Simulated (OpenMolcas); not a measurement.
# A workflow on CH7FSi2 (SMILES F[SiH2]C[SiH3])

Wanted: the energy (HF/ANO-RCC-MB), then the energy (CASSCF(2,2)/ANO-RCC-VDZP), then an energy scan (CASPT2(2,2)/ANO-RCC-VDZP), then an energy scan (SC-NEVPT2(2,2)/ANO-RCC-VDZP), then the energy along one coordinate (MC-PDFT[tPBE](2,2)/ANO-RCC-VDZP) of CH7FSi2. 

The calculation is run with OpenMolcas 26.06.

### 1 The molecule

CH7FSi2 has 11 atoms, charge 0, and is taken as a singlet. As SMILES, `F[SiH2]C[SiH3]`. The coordinates come from a PBE0-D4/def2-TZVP relaxation. This is one conformer, not always the lowest.

Bond lengths: F1–Si2 1.604 Å, Si2–C3 1.854 Å, C3–Si4 1.877 Å, Si2–H5 1.484 Å, Si2–H6 1.484 Å, C3–H7 1.097 Å, C3–H8 1.095 Å, Si4–H9 1.485 Å, Si4–H10 1.488 Å, Si4–H11 1.487 Å. Some angles: F1–Si2–C3 109.3°, Si2–C3–Si4 115.3°, F1–Si2–H5 107.5°, F1–Si2–H6 107.1°, C3–Si2–H5 110.7°, C3–Si2–H6 112.0°, Si2–C3–H7 107.4°, Si2–C3–H8 109.5°, Si4–C3–H7 108.3°, Si4–C3–H8 109.0°.

### 2 A single-point energy at HF/ANO-RCC-MB (DKH2) (run 1)

coord.xyz

```xyz
11

F     -1.629100     1.667400     0.202000
Si    -0.069200     1.498400     0.534400
C      0.349200    -0.305900     0.605500
Si    -0.157200    -1.306900    -0.899700
H      0.694000     2.172900    -0.545000
H      0.175700     2.177500     1.831400
H      1.437100    -0.385200     0.722600
H     -0.101300    -0.751100     1.498900
H     -1.636400    -1.388400    -0.995700
H      0.369900    -0.665700    -2.134100
H      0.392600    -2.686000    -0.812200
```

step1.input

```
&GATEWAY
Coord=coord.xyz
Basis=ANO-RCC-MB
Group=NoSym
&SEWARD
&SCF
PrOrbitals=0
&LOCALISATION
Occupied
Freeze
Pipek-Mezey
&LOCALISATION
FileOrb=$Project.LocOrb
Virtual
Pipek-Mezey
```

On the command line:

```sh
export MOLCAS_MEM=1860
pymolcas step1.input > step1.log
```

Output, cut to the lines that bear on the results:

```text
--- Start Module: gateway ---
[...]
--- Stop Module: gateway /rc=_RC_ALL_IS_WELL_ ---
[...]
      Basis functions           35
[...]
       Convergence after   9 Iterations
[...]
::    Total SCF energy                               -720.3661599417
[...]
      Total spin, S                                     0.0000000000
[...]
      Total electronic charge=   50.000000
      Total            charge=   -0.000000
[...]
      Dipole Moment (debye):
      Origin of the operator (angstrom)=   -0.3378    0.3386    0.0047
                   X=  2.0554E+00               Y= -6.2405E-01               Z=  8.8298E-01           Total=  2.3224E+00
      Quadrupole Moment (debye*angstrom):
[...]
--- Start Module: localisation ---
[...]
--- Stop Module: localisation /rc=_RC_ALL_IS_WELL_ ---
--- Start Module: localisation ---
[...]
--- Stop Module: localisation /rc=_RC_ALL_IS_WELL_ ---
[...]
```

Wall time 3.3 s (1 thread of Arm Neoverse V2, shared host); peak memory 0.38 GiB.

### 3 A single-point energy at CASSCF(2,2)/ANO-RCC-VDZP (DKH2, RICD fitting) (run 2)

coord.xyz is that of step 2.

step2.inp

```
* CH7FSi2 CASSCF

&GATEWAY
 COORD=coord.xyz
 BASIS=ANO-RCC-MB
 GROUP=NoSym

&SEWARD

&RASSCF
 FILEORB=$CurrDir/step1.LocOrb
 ALTER=2
 1 14 25
 1 26 34
 SPIN=1
 NACTEL=2 0 0
 INACTIVE=24
 RAS2=2
 ORBLISTING=Nothing
>>> COPY $Project.RunFile RUNFIL1
>>> COPY $Project.RasOrb INPORB

&GATEWAY
 COORD=coord.xyz
 BASIS=ANO-RCC-VDZP
 GROUP=NoSym
 RICD

&SEWARD
>>> COPY $Project.RunFile RUNFIL2

&EXPBAS

&RASSCF
 FILEORB=$Project.ExpOrb
 SPIN=1
 NACTEL=2 0 0
 INACTIVE=24
 RAS2=2
 ORBLISTING=Nothing
```

On the command line:

```sh
export MOLCAS_MEM=1860
pymolcas step2.inp > step2.log
```

Output, cut to the lines that bear on the results:

```text
--- Start Module: gateway ---
[...]
      Basis functions           35
[...]
      Number of active orbitals                  2
[...]
      Spin quantum number                      0.0
[...]
      Active orbitals                            2
[...]
      Number of CSFs                             3
[...]
      Number of root(s) required                 1
[...]
      Convergence after 10 iterations
[...]
      printout of CI-coefficients larger than  0.05 for root  1
      energy=    -720.380686
      conf/sym  11     Coeff  Weight
             1  20   0.99542 0.99086
             3  02  -0.09558 0.00914
      Natural orbitals and occupation numbers for root  1
      sym 1:   1.981730   0.018270
      ************************************************************************************************************************
      *                                                    Final results                                                     *
[...]
::    RASSCF root number  1 Total energy:   -720.38068607
[...]
      Basis functions           99
[...]
      Convergence after 13 iterations
[...]
::    RASSCF root number  1 Total energy:   -720.71239428
[...]
      Total electronic charge=   50.000000
      Total            charge=   -0.000000
[...]
```

Run time: 11 s. Hardware: 1 thread of Arm Neoverse V2, shared host; peak memory 0.38 GiB.

### 4 An energy scan at CASPT2(2,2)/ANO-RCC-VDZP (DKH2, RICD fitting, ipea shift 0.25 Eh, pt2 variant SS) (run 3)

step3.inp

```
* CH7FSi2 CASPT2
>>> EXPORT MOLCAS_PRINT=2
>>> COPY $CurrDir/step2.RasOrb $Project.RasOrb
>>> ForEach K in (1, 2, 3, 4, 5, 6, 7, 8, 9)
&GATEWAY
COORD=$CurrDir/point$K.xyz
BASIS=ANO-RCC-VDZP
GROUP=NoSym
RICD
&SEWARD
&RASSCF
FILEORB=$Project.RasOrb
SPIN=1
NACTEL=2 0 0
INACTIVE=24
RAS2=2
ORBLISTING=Nothing
&CASPT2
IMAGINARY=0.2
FROZEN=12
>>> EndDo
```

On the command line:

```sh
export MOLCAS_MEM=1860
pymolcas step3.inp > step3.log
```

Output:

```text
--- Start Module: gateway ---

                                              &GATEWAY

                       available to each process: 1.9 GB of memory, 1 thread

++    Symmetry information:
      ---------------------

                    Character Table for C1

                             E
                    a        1  x, y, xy, Rz, z, xz, Ry, yz, Rx, I
--

++    Basis set information:
      ----------------------

      Basis set label: F.ANO-RCC...3S2P1D.

      Electronic valence basis set:
      ------------------
      Associated Effective Charge   9.000000 au
      Associated Actual Charge      9.000000 au
      Nuclear Model: Point charge

      Shell  nPrim  nBasis  Cartesian Spherical Contaminant
         s      14       3        X
         p       9       2        X
         d       4       1                 X

      Basis set label: SI.ANO-RCC...4S3P1D.

      Electronic valence basis set:
      ------------------
      Associated Effective Charge  14.000000 au
      Associated Actual Charge     14.000000 au
      Nuclear Model: Point charge

      Shell  nPrim  nBasis  Cartesian Spherical Contaminant
         s      17       4        X
         p      12       3        X
         d       5       1                 X

      Basis set label: C.ANO-RCC...3S2P1D.

      Electronic valence basis set:
      ------------------
      Associated Effective Charge   6.000000 au
      Associated Actual Charge      6.000000 au
      Nuclear Model: Point charge

      Shell  nPrim  nBasis  Cartesian Spherical Contaminant
         s      14       3        X
         p       9       2        X
         d       4       1                 X

      Basis set label: SI.ANO-RCC...4S3P1D.

      Electronic valence basis set:
      ------------------
      Associated Effective Charge  14.000000 au
      Associated Actual Charge     14.000000 au
      Nuclear Model: Point charge

      Shell  nPrim  nBasis  Cartesian Spherical Contaminant
         s      17       4        X
         p      12       3        X
         d       5       1                 X

      Basis set label: H.ANO-RCC...2S1P.

      Electronic valence basis set:
      ------------------
      Associated Effective Charge   1.000000 au
      Associated Actual Charge      1.000000 au
      Nuclear Model: Point charge

      Shell  nPrim  nBasis  Cartesian Spherical Contaminant
         s       8       2        X
         p       4       1        X
--

++    Molecular structure info:
      -------------------------

                    ************************************************
                    **** Cartesian Coordinates / bohr, angstrom ****
                    ************************************************

     Center  Label                x              y              z                     x              y              z
        1      F1              -2.872316       3.135897       0.403923             -1.519964       1.659445       0.213747
        2      SI2              0.075468       2.816533       1.032068              0.039936       1.490445       0.546147
        3      C3               0.866130      -0.593100       1.166428              0.458336      -0.313855       0.617247
[... 7 lines of this table left out ...]
       11      H11              0.948144      -5.090837      -1.512637              0.501736      -2.693955      -0.800453

                    ***************************************
                    *    InterNuclear Distances / bohr    *
                    ***************************************

               1 F1            2 SI2           3 C3            4 SI4           5 H5            6 H6
    1 F1       0.000000
    2 SI2      3.030840        0.000000
    3 C3       5.335054        3.502684        0.000000
    4 SI4      6.607746        5.956114        3.547489        0.000000
[... 6 lines of this table left out ...]
   11 H11      9.270828        8.352460        5.235815        2.810457        9.213485       10.468690

               7 H7            8 H8            9 H9           10 H10          11 H11
    7 H7       0.000000
    8 H8       3.164138        0.000000
    9 H9       6.740315        5.664677        0.000000
   10 H10      5.698974        6.924760        4.568094        0.000000
   11 H11      5.517530        5.771855        4.564492        4.562641        0.000000

                    *******************************************
                    *    InterNuclear Distances / angstrom    *
                    *******************************************

               1 F1            2 SI2           3 C3            4 SI4           5 H5            6 H6
    1 F1       0.000000
    2 SI2      1.603851        0.000000
    3 C3       2.823189        1.853540        0.000000
    4 SI4      3.496669        3.151840        1.877250        0.000000
[... 6 lines of this table left out ...]
   11 H11      4.905911        4.419931        2.770674        1.487230        4.875566        5.539792

               7 H7            8 H8            9 H9           10 H10          11 H11
    7 H7       0.000000
    8 H8       1.674390        0.000000
    9 H9       3.566821        2.997618        0.000000
   10 H10      3.015767        3.664425        2.417331        0.000000
   11 H11      2.919751        3.054334        2.415425        2.414445        0.000000

[... 153 lines left out ...]
      Convergence after 12 iterations
[... 12 lines left out ...]
      conf/sym  11     Coeff  Weight
[... 14 lines left out ...]
      RASSCF energy for state  1                   -720.70149170
[... 42 lines left out ...]
      Dipole Moment (debye):
[... 118 lines left out ...]
      Imaginary shift                            0.20
[... 51 lines left out ...]
      Total energy:            -721.2343590514
[... 310 lines left out ...]
                                         RASSCF iterations: Energy and convergence statistics
[... 21 lines left out ...]
      energy=    -720.712393
[... 11 lines left out ...]
++    Final optimization conditions:
[... 17 lines left out ...]
      Von Neumann Entropy (Root   1) =  0.07006
[... 105 lines left out ...]
 ###    WARNING: User changed nr of frozen orbitals.                         ###
[... 89 lines left out ...]
      Reference energy:        -720.7123934242
[... 244 lines left out ...]
      Nuclear repulsion energy =  222.81488881
[... 89 lines left out ...]
      printout of CI-coefficients larger than  0.05 for root  1
[... 9 lines left out ...]
      *                                                    Final results                                                     *
[... 19 lines left out ...]
::    RASSCF root number  1 Total energy:   -720.70821542
[... 94 lines left out ...]
      Spin density orbitals for root   1 are written to the SPDORB.1 file
[... 98 lines left out ...]
  FINAL CASPT2 RESULT:
[... 26 lines left out ...]
::    CASPT2 Root  1     Total energy:   -721.23925206
[... 307 lines left out ...]
      Note: transformation to natural orbitals
[... 8 lines left out ...]
      Natural orbitals and occupation numbers for root  1
[... 20 lines left out ...]
      Final state energy(ies):
[... 96 lines left out ...]
      Natural orbitals for root   1 are written to the RASORB.1 file
[... 72 lines left out ...]
 Compute H0 matrices for state    1
[... 34 lines left out ...]
      Reference weight:           0.84756
[... 316 lines left out ...]
      Convergence after 10 iterations
[... 12 lines left out ...]
      conf/sym  11     Coeff  Weight
[... 14 lines left out ...]
      RASSCF energy for state  1                   -720.65615117
[... 42 lines left out ...]
      Dipole Moment (debye):
[... 118 lines left out ...]
      Imaginary shift                            0.20
[... 49 lines left out ...]
      Total energy:            -721.1833122885
[... 307 lines left out ...]
                                         RASSCF iterations: Energy and convergence statistics
[... 21 lines left out ...]
      energy=    -720.618888
[... 11 lines left out ...]
++    Final optimization conditions:
[... 17 lines left out ...]
      Von Neumann Entropy (Root   1) =  0.38082
[... 105 lines left out ...]
 ###    WARNING: User changed nr of frozen orbitals.                         ###
[... 87 lines left out ...]
      Reference energy:        -720.6188879440
[... 242 lines left out ...]
      Nuclear repulsion energy =  219.78771793
[... 89 lines left out ...]
      printout of CI-coefficients larger than  0.05 for root  1
[... 9 lines left out ...]
      *                                                    Final results                                                     *
[... 19 lines left out ...]
::    RASSCF root number  1 Total energy:   -720.58701094
[... 94 lines left out ...]
      Spin density orbitals for root   1 are written to the SPDORB.1 file
[... 96 lines left out ...]
  FINAL CASPT2 RESULT:
[... 26 lines left out ...]
::    CASPT2 Root  1     Total energy:   -721.10866597
[... 305 lines left out ...]
      Note: transformation to natural orbitals
[... 8 lines left out ...]
      Natural orbitals and occupation numbers for root  1
[... 20 lines left out ...]
      Final state energy(ies):
[... 96 lines left out ...]
      Natural orbitals for root   1 are written to the RASORB.1 file
[... 72 lines left out ...]
 Compute H0 matrices for state    1
[... 32 lines left out ...]
      Reference weight:           0.84823
[... 316 lines left out ...]
      Convergence after  9 iterations
[... 12 lines left out ...]
      conf/sym  11     Coeff  Weight
[... 14 lines left out ...]
      RASSCF energy for state  1                   -720.55535205
[... 42 lines left out ...]
      Dipole Moment (debye):
[... 26 lines left out ...]
      Total       -0.5532   1.0730  -0.5774   0.6263  -0.1521  -0.1481  -0.0021   0.1209  -0.1235  -0.1345

                   H11
      Nuclear      1.0000
      Electronic  -1.1293

      Total       -0.1293
--

      Natural Bond Order analysis for root number:  1

++    Natural Bond Order analysis
      ---------------------------
      Based on LoProp computed density
      -------------------------------------------------------------------------------------
      Atom A       Atom B       Bond Order
      -------------------------------------------------------------------------------------
      NBO located      1.000 non-bonded electrons on atom F1
      NBO located      0.998 non-bonded electrons on atom F1
      NBO located      0.988 non-bonded electrons on atom F1
      NBO located      0.998 non-bonded electrons on atom SI2
      NBO located      0.999 non-bonded electrons on atom SI2
      NBO located      1.000 non-bonded electrons on atom SI2
      NBO located      1.000 non-bonded electrons on atom SI2
      NBO located      1.000 non-bonded electrons on atom SI2
      NBO located      0.999 non-bonded electrons on atom C3
      NBO located      1.004 non-bonded electrons on atom SI4
      NBO located      0.999 non-bonded electrons on atom SI4
      NBO located      1.000 non-bonded electrons on atom SI4
      NBO located      1.000 non-bonded electrons on atom SI4
      NBO located      1.000 non-bonded electrons on atom SI4
      The remaining   14.398 electrons are to be considered as diffuse
--

--

      Average orbitals are written to the RASORB file
      Natural orbitals for root   1 are written to the RASORB.1 file
      Spin density orbitals for root   1 are written to the SPDORB.1 file

--- Stop Module: rasscf /rc=_RC_ALL_IS_WELL_ ---
--- Module rasscf spent 3 seconds ---

--- Start Module: caspt2 ---

                                              &CASPT2

                       available to each process: 1.9 GB of memory, 1 thread

 ###############################################################################
 ###    WARNING: User changed nr of frozen orbitals.                         ###
 ###############################################################################

++    Wave function specifications:
      -----------------------------

      Number of closed shell electrons          24
      Number of electrons in active shells       2
      Max number of holes in RAS1 space          0
      Max number of electrons in RAS3 space      0
      Number of inactive orbitals               12
      Number of active orbitals                  2
      Number of secondary orbitals              73
      Spin quantum number                      0.0
      State symmetry                             1
      Number of CSFs                             3
      Number of CASSCF root(s) available         1
      CASPT2 state passed to geometry opt.       1
      A file JOBMIX will be created
      This is a CASSCF or RASSCF reference function
--

++    Orbital specifications:
      -----------------------

      Symmetry species                           1
                                                 a
      Frozen orbitals                           12
      Inactive orbitals                         12
      Active orbitals                            2
      Secondary orbitals                        73
      Deleted orbitals                           0
      Number of basis functions                 99
--

++    CASPT2 specifications:
      ----------------------

      Type of calculation                        SS-CASPT2
      Fock operator                              state-specific
      IPEA shift                                 0.25
      Real shift                                 0.00
      Imaginary shift                            0.20
      The input orbitals will be transformed to quasi-canonical
--

--------------------------------------------------------------------------------
 Estimated memory requirements:
  POLY3 :                   250070
  RHS:                      701632
  SIGMA :                   671356
  PRPCTL:                        0
 Available workspace:    232483962

++ CASPT2 computation for group   1

********************************************************************************
 Multi-State initialization phase begins for group   1
--------------------------------------------------------------------------------
********************************************************************************
 Compute H0 matrices for state    1
--------------------------------------------------------------------------------
--------------------------------------------------------------------------------
 H0 matrices have been computed.

********************************************************************************
  CASPT2 EQUATION SOLUTION
--------------------------------------------------------------------------------

  Total nr of CASPT2 parameters:
   Before reduction:      551765
   After  reduction:      539499

 Variance of |WF0>:       1.8723288936

 The contributions to the second order correlation energy in atomic units.
-----------------------------------------------------------------------------------------------------------------------------
  IT.      VJTU        VJTI        ATVX        AIVX        VJAI        BVAT        BJAT        BJAI        TOTAL       RNORM
-----------------------------------------------------------------------------------------------------------------------------
   1     0.000000   -0.000061   -0.000000   -0.006512   -0.010029   -0.000225   -0.037310   -0.459083   -0.513219    0.001211
   2     0.000000   -0.000062   -0.000000   -0.006556   -0.010035   -0.000225   -0.037344   -0.459096   -0.513317    0.000133
   3     0.000000   -0.000062   -0.000000   -0.006557   -0.010035   -0.000225   -0.037344   -0.459094   -0.513316    0.000018
   4     0.000000   -0.000062   -0.000000   -0.006557   -0.010034   -0.000225   -0.037343   -0.459094   -0.513315    0.000002
-----------------------------------------------------------------------------------------------------------------------------

  FINAL CASPT2 RESULT:

      Reference energy:        -720.5553520460
      E2 (Non-variational):      -0.5133151224
      Shift correction:          -0.0029849728
      E2 (Variational):          -0.5163000952
      Total energy:            -721.0716521412
      Residual norm:              0.0000002280
      Reference weight:           0.84944

      Contributions to the CASPT2 correlation energy
      Active & Virtual Only:         -0.0002247011
      One Inactive Excited:          -0.0438996634
      Two Inactive Excited:          -0.4691907579

++ Denominators, etc.
--------------------------------------------------------------------------------------------------------------
 Report on small energy denominators, large coefficients, and large energy contributions.
CASE  SYMM ACTIVE-MIX  NON-ACTIVE INDICES          DENOMINATOR     RHS VALUE       COEFFICIENT     CONTRIBUTION
BJAIM    1  Se1.095 In1.017 Se1.095 In1.018         7.16202405      0.18704649     -0.02609725     -0.00488140
--

   (Skipping property calculation,
    use PROP keyword to activate)
--

  Total CASPT2 energies:
::    CASPT2 Root  1     Total energy:   -721.07165214

  A NEW JOBIPH FILE NAMED 'JOBMIX' IS PREPARED.
********************************************************************************
--- Stop Module: caspt2 /rc=_RC_ALL_IS_WELL_ ---
--- Module caspt2 spent 1 second ---

>>> END FOREACH

.##################.
.# Happy landing! #.
.##################.

    Timing: Wall=72.80 User=66.36 System=5.37
```

Wall time 73 s (1 thread of Arm Neoverse V2, shared host); peak memory 0.086 GiB.

The scan, from its lowest point:

```
H7–C3 (Å)  energy (kJ/mol)
    0.987             26.4
    1.097              0.0
    1.207             13.5
    1.371             68.3
    1.591            160.4
    1.865            265.3
    2.194            356.4
    2.633            422.1
    3.291            453.6
```

(Part 1 of 3 ends here.)
